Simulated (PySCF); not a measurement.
# C₆H₇NOS: runs on many settings, part 2 of 3

PySCF 2.14.0. Atoms count from 0. The steps go on from the part before.

## Step 4: Indirect couplings: HCTH407/6-31++G**

Job settings and geometry (Å):

```
{"job": {"kind": "j", "xc": "HCTH407", "basis": "6-31++G**", "scf": {"aux": "def2-qzvpp-jkfit"}}, "charge": 0, "multiplicity": 1}
N      3.518311     0.778672     1.142191
C      2.448318     0.636214     0.757169
C      1.132222     0.442469     0.264997
C      0.293031     1.476797     0.232666
S     -1.410378     1.435616    -0.385762
O     -2.193543     2.169717     0.604809
C     -1.625692    -0.376284    -0.046760
C     -0.545717    -1.102859    -0.824024
C      0.815898    -0.966826    -0.149155
H      0.586211     2.457993     0.575300
H     -2.624130    -0.637027    -0.394524
H     -1.566181    -0.538673     1.028094
H     -0.501334    -0.683480    -1.832624
H     -0.790607    -2.163105    -0.916123
H      1.604762    -1.325601    -0.815982
H      0.851232    -1.594678     0.748317
```

Level: HCTH407/6-31++G** indirect spin-spin coupling, non-relativistic, gas phase.

Output:

```text
final grid: 138800 points
cycle   1  E = -760.6931874351  dE =  1.473e+00  |g| = 1.031e+00  |ddm| = 9.390e+00
cycle   2  E = -756.7122453374  dE =  3.981e+00  |g| = 3.538e+00  |ddm| = 3.606e+01
cycle   3  E = -760.7710837226  dE = -4.059e+00  |g| = 7.166e-01  |ddm| = 3.255e+01
cycle   4  E = -760.9072429829  dE = -1.362e-01  |g| = 3.063e-01  |ddm| = 7.291e+00
cycle   5  E = -760.9143397420  dE = -7.097e-03  |g| = 2.609e-01  |ddm| = 1.684e+00
cycle   6  E = -760.9299470458  dE = -1.561e-02  |g| = 6.538e-02  |ddm| = 9.104e-01
cycle   7  E = -760.9309098511  dE = -9.628e-04  |g| = 2.068e-02  |ddm| = 5.784e-01
cycle   8  E = -760.9309933863  dE = -8.354e-05  |g| = 1.126e-02  |ddm| = 1.071e-01
cycle   9  E = -760.9310246948  dE = -3.131e-05  |g| = 2.743e-03  |ddm| = 5.889e-02
cycle  10  E = -760.9310260891  dE = -1.394e-06  |g| = 1.891e-03  |ddm| = 2.167e-02
cycle  11  E = -760.9310270209  dE = -9.317e-07  |g| = 5.853e-04  |ddm| = 9.368e-03
cycle  12  E = -760.9310270999  dE = -7.903e-08  |g| = 7.264e-05  |ddm| = 3.358e-03
cycle  13  E = -760.9310271008  dE = -9.090e-10  |g| = 4.463e-05  |ddm| = 1.007e-03
cycle  14  E = -760.9310271013  dE = -4.970e-10  |g| = 1.829e-05  |ddm| = 3.206e-04
converged SCF energy = -760.9310271013

Indirect spin-spin couplings (Hz)
  i      j    bonds     total        FC       PSO       DSO        SD
  0 N    9 H    4      0.755     0.635     0.073     0.047         -
  0 N   13 H    5     -0.157    -0.177    -0.080     0.100         -
  0 N   14 H    4      0.377     0.319     0.007     0.051         -
  0 N   15 H    4      0.480     0.444    -0.031     0.066         -
  1 C    9 H    3      7.456     7.288    -0.086     0.254         -
  1 C   10 H    5      0.372     0.448     0.190    -0.266         -
  1 C   11 H    5      0.559     0.533     0.040    -0.014         -
  1 C   12 H    4     -0.542    -0.540     0.118    -0.120         -
  1 C   13 H    4      0.366     0.399     0.189    -0.222         -
  1 C   14 H    3      2.926     2.800    -0.111     0.238         -
  1 C   15 H    3      2.365     2.276    -0.081     0.170         -
  2 C    9 H    2     -4.538    -3.155    -1.148    -0.235         -
  2 C   10 H    4     -0.921    -0.761     0.158    -0.318         -
  2 C   11 H    4     -0.555    -0.613    -0.186     0.243         -
  2 C   12 H    3      0.758     0.731    -0.083     0.110         -
  2 C   13 H    3      9.045     9.161     0.203    -0.319         -
  2 C   14 H    2     -8.130    -8.151    -0.069     0.090         -
  2 C   15 H    2     -8.804    -8.933    -0.001     0.130         -
  3 C    9 H    1    182.780   182.343    -0.657     1.094         -
  3 C   10 H    3      5.396     5.651     0.163    -0.418         -
  3 C   11 H    3      2.613     2.515    -0.106     0.204         -
  3 C   12 H    4     -0.472    -0.444    -0.128     0.100         -
  3 C   13 H    4     -1.697    -1.507     0.153    -0.343         -
  3 C   14 H    3      7.164     7.318     0.154    -0.308         -
  3 C   15 H    3      8.355     8.487     0.095    -0.227         -
  4 S    9 H    2      3.426     3.669    -0.234    -0.009         -
  4 S   10 H    2      2.860     2.997    -0.152     0.015         -
  4 S   11 H    2     -0.411    -0.264    -0.155     0.008         -
  4 S   12 H    3      2.213     1.959     0.160     0.093         -
  4 S   13 H    3      3.908     3.899     0.098    -0.089         -
  4 S   14 H    4      1.203     1.210     0.055    -0.062         -
  4 S   15 H    4      1.718     1.763     0.010    -0.055         -
  5 O    9 H    3     -0.309    -0.292     0.009    -0.026         -
  5 O   10 H    3      0.188     0.380    -0.272     0.080         -
  5 O   11 H    3     -0.426    -0.291    -0.100    -0.035         -
  5 O   12 H    4      0.373     0.056     0.054     0.263         -
  5 O   13 H    4     -0.206    -0.419    -0.007     0.220         -
  5 O   15 H    5     -0.272    -0.366    -0.041     0.135         -
  6 C    9 H    3      2.465     2.703     0.147    -0.385         -
  6 C   10 H    1    148.570   147.122     0.437     1.012         -
  6 C   11 H    1    153.382   152.020     0.277     1.085         -
  6 C   12 H    2     -4.876    -5.051     0.129     0.045         -
  6 C   13 H    2     -3.127    -3.240     0.153    -0.041         -
  6 C   14 H    3      5.378     5.469     0.261    -0.353         -
  6 C   15 H    3      1.321     1.239     0.006     0.076         -
  7 C   10 H    2     -3.285    -3.352     0.129    -0.062         -
  7 C   11 H    2     -2.980    -3.041     0.105    -0.043         -
  7 C   12 H    1    138.613   136.925     0.660     1.027         -
  7 C   13 H    1    140.909   139.289     0.686     0.933         -
  7 C   14 H    2     -3.272    -3.353     0.126    -0.045         -
  7 C   15 H    2     -3.395    -3.462     0.095    -0.028         -
  8 C    9 H    3      5.491     5.729     0.173    -0.411         -
  8 C   10 H    3      6.026     6.139     0.246    -0.359         -
  8 C   11 H    3      3.263     3.117    -0.070     0.216         -
  8 C   12 H    2     -3.055    -3.123     0.066     0.002         -
  8 C   13 H    2     -3.395    -3.466     0.112    -0.041         -
  8 C   14 H    1    143.671   142.114     0.592     0.966         -
  8 C   15 H    1    141.772   140.183     0.596     0.993         -
  9 H   10 H    4      0.778     1.685     1.094    -2.001         -
  9 H   11 H    4     -0.941    -0.585     0.575    -0.930         -
  9 H   12 H    5     -0.524    -0.025     0.714    -1.213         -
  9 H   13 H    5     -0.548     0.068     1.132    -1.748         -
  9 H   14 H    4     -2.839    -2.340     1.078    -1.578         -
  9 H   15 H    4     -4.004    -3.532     1.015    -1.487         -
 10 H   11 H    2    -14.004   -13.977     1.754    -1.781         -
 10 H   12 H    3      0.994     0.931     0.443    -0.380         -
 10 H   13 H    3      5.729     5.543     0.094     0.092         -
 10 H   14 H    4     -0.296     0.135     1.190    -1.620         -
 10 H   15 H    4     -0.977    -0.667     0.844    -1.155         -
 11 H   12 H    3     10.015    10.753     1.757    -2.495         -
 11 H   13 H    3      0.717     0.826     0.582    -0.691         -
 11 H   14 H    4     -0.802    -0.431     1.095    -1.467         -
 12 H   13 H    2    -17.586   -17.392     1.687    -1.881         -
 12 H   14 H    3      3.463     3.242    -0.058     0.280         -
 12 H   15 H    3      7.782     8.505     1.755    -2.479         -
 13 H   14 H    3      1.865     1.928     0.372    -0.434         -
 13 H   15 H    3      3.660     3.494    -0.029     0.195         -
 14 H   15 H    2    -20.625   -20.466     1.625    -1.784         -
```

It took 52 s on 1 thread of Intel Xeon Platinum 8488C, shared host; peak memory 0.74 GiB.

The basis is not made for couplings: without tight functions at the nuclei these values are rough.

A choice of the couplings up to four bonds, sorted by the number of bonds; isotopes 13C, 1H, 15N, 17O, 33S:

```
   pair  bonds  J (Hz)  Fermi contact (Hz)  dihedral (°)
  C3–H9      1   182.8               182.3             –
 C6–H11      1   153.4               152.0             –
 C6–H10      1   148.6               147.1             –
 C8–H14      1   143.7               142.1             –
 C8–H15      1   141.8               140.2             –
 C7–H13      1   140.9               139.3             –
 C7–H12      1   138.6               136.9             –
H14–H15      2   -20.6               -20.5             –
H12–H13      2   -17.6               -17.4             –
H10–H11      2   -14.0               -14.0             –
 C2–H15      2    -8.8                -8.9             –
 C2–H14      2    -8.1                -8.2             –
 C6–H12      2    -4.9                -5.1             –
  C2–H9      2    -4.5                -3.2             –
  S4–H9      2     3.4                 3.7             –
 C7–H15      2    -3.4                -3.5             –
H11–H12      3    10.0                10.8          -165
 C2–H13      3     9.0                 9.2          -169
 C3–H15      3     8.4                 8.5          -113
H12–H15      3     7.8                 8.5          -166
  C1–H9      3     7.5                 7.3             0
 C3–H14      3     7.2                 7.3           131
 C8–H10      3     6.0                 6.1          -168
H10–H13      3     5.7                 5.5           -47
  C8–H9      3     5.5                 5.7           178
 H9–H15      4    -4.0                -3.5             –
 H9–H14      4    -2.8                -2.3             –
 S4–H15      4     1.7                 1.8             –
 C3–H13      4    -1.7                -1.5             –
 S4–H14      4     1.2                 1.2             –
```

The spin-dipole term was not solved, so all couplings lack that part.

The response was solved for the nuclei of H alone, so couplings that need other nuclei can be missing.

Quadrupole couplings from the field gradients of the same density:

```
atom  isotope  eQq/h (MHz)     η
  S4      33S         27.0  0.22
  O5      17O       -9.554  0.37
  N0      14N       -3.169  0.02
```

Joined with the shifts from before (PBE0/pcSseg-1, scaled to CDCl3), the couplings predict the line list below for 300 MHz.

¹H NMR δ 7.03 (m, 1H), 3.22 (ddt, J = 14.0, 5.7, 1.0 Hz, 1H), 2.68 (dd, J = 14.0, 10.0 Hz, 1H), 2.44 (m, 1H), 2.26 (m, 1H), 2.05 (m, 1H), 1.67 (m, 1H).

## Step 5: NMR shieldings: LDA/pcSseg-1

Same as in step 4 but for these lines:

```diff
@@ -1,2 +1,2 @@
-{"job": {"kind": "j", "xc": "HCTH407", "basis": "6-31++G**", "scf": {"aux": "def2-qzvpp-jkfit"}}, "charge": 0, "multiplicity": 1}
+{"job": {"kind": "nmr", "xc": "LDA", "basis": "pcSseg-1", "pop": true}, "charge": 0, "multiplicity": 1}
 N      3.518311     0.778672     1.142191
```

Level: GIAO LDA/pcSseg-1 NMR shielding, non-relativistic, gas phase.

Output:

```text
coarse grid: 14632 points
cycle   1  E = -756.0742978241  dE =  1.471e+00  |g| = 1.086e+00  |ddm| = 4.163e+00
cycle   2  E = -752.2291743867  dE =  3.845e+00  |g| = 3.546e+00  |ddm| = 6.251e+00
cycle   3  E = -756.1095632436  dE = -3.880e+00  |g| = 8.435e-01  |ddm| = 6.014e+00
cycle   4  E = -756.2974226394  dE = -1.879e-01  |g| = 2.617e-01  |ddm| = 1.543e+00
cycle   5  E = -756.3026029445  dE = -5.180e-03  |g| = 2.123e-01  |ddm| = 4.299e-01
cycle   6  E = -756.3109818022  dE = -8.379e-03  |g| = 9.933e-02  |ddm| = 2.628e-01
cycle   7  E = -756.3131693110  dE = -2.188e-03  |g| = 2.507e-02  |ddm| = 1.024e-01
cycle   8  E = -756.3132846295  dE = -1.153e-04  |g| = 1.282e-02  |ddm| = 3.664e-02
cycle   9  E = -756.3133211705  dE = -3.654e-05  |g| = 3.906e-03  |ddm| = 1.456e-02
cycle  10  E = -756.3133238382  dE = -2.668e-06  |g| = 2.605e-03  |ddm| = 6.577e-03
final grid: 138800 points
cycle  11  E = -756.4138845614  dE = -3.605e-05  |g| = 9.270e-03  |ddm| = 3.487e-02
cycle  12  E = -756.4137701682  dE =  1.144e-04  |g| = 2.407e-02  |ddm| = 3.345e-02
cycle  13  E = -756.4139021802  dE = -1.320e-04  |g| = 3.852e-03  |ddm| = 2.880e-02
cycle  14  E = -756.4139052141  dE = -3.034e-06  |g| = 5.957e-04  |ddm| = 4.951e-03
cycle  15  E = -756.4139052920  dE = -7.789e-08  |g| = 2.224e-04  |ddm| = 1.008e-03
cycle  16  E = -756.4139052996  dE = -7.597e-09  |g| = 1.301e-04  |ddm| = 3.139e-04
cycle  17  E = -756.4139053035  dE = -3.961e-09  |g| = 4.453e-05  |ddm| = 1.499e-04
cycle  18  E = -756.4139053040  dE = -4.177e-10  |g| = 1.692e-05  |ddm| = 6.150e-05
converged SCF energy = -756.4139053040

GIAO shielding tensors (ppm)
atom      isotropic    diamagn.    paramagn.     s11        s22        s33       span
  0 N      -62.083     341.687    -403.771   -209.672   -200.715    224.137    433.809
  1 C       57.675     256.540    -198.865    -62.049    -51.277    286.352    348.401
  2 C       59.054     259.645    -200.592    -36.685     66.735    147.111    183.797
  3 C       11.044     257.564    -246.520    -85.075     14.643    103.564    188.639
  4 S      115.627    1051.495    -935.868   -100.597    -16.738    464.215    564.812
  5 O      256.926     392.922    -135.997     48.393    277.476    444.909    396.516
  6 C      122.393     254.019    -131.625     84.424    125.982    156.775     72.351
  7 C      161.881     249.877     -87.996    151.151    160.080    174.412     23.261
  8 C      147.383     247.464    -100.080    133.884    150.569    157.697     23.813
  9 H       23.884      30.303      -6.418     20.863     24.343     26.447      5.584
 10 H       27.878      29.452      -1.574     25.041     26.782     31.811      6.770
 11 H       28.572      30.996      -2.425     25.974     27.747     31.995      6.021
 12 H       29.477      29.540      -0.062     25.621     28.197     34.614      8.993
 13 H       29.124      28.607       0.517     23.382     27.593     36.396     13.014
 14 H       28.876      28.514       0.362     24.240     28.050     34.338     10.099
 15 H       28.688      29.211      -0.524     24.846     27.662     33.555      8.709
```

Wall time 38 s (1 thread of Intel Xeon Platinum 8488C, shared host); peak memory 0.75 GiB.

This run: δ C3 172.3, C1 125.6, C2 124.3, C6 60.9, H9 7.39, H10 3.40 ppm.

[end of part 2 of 3]
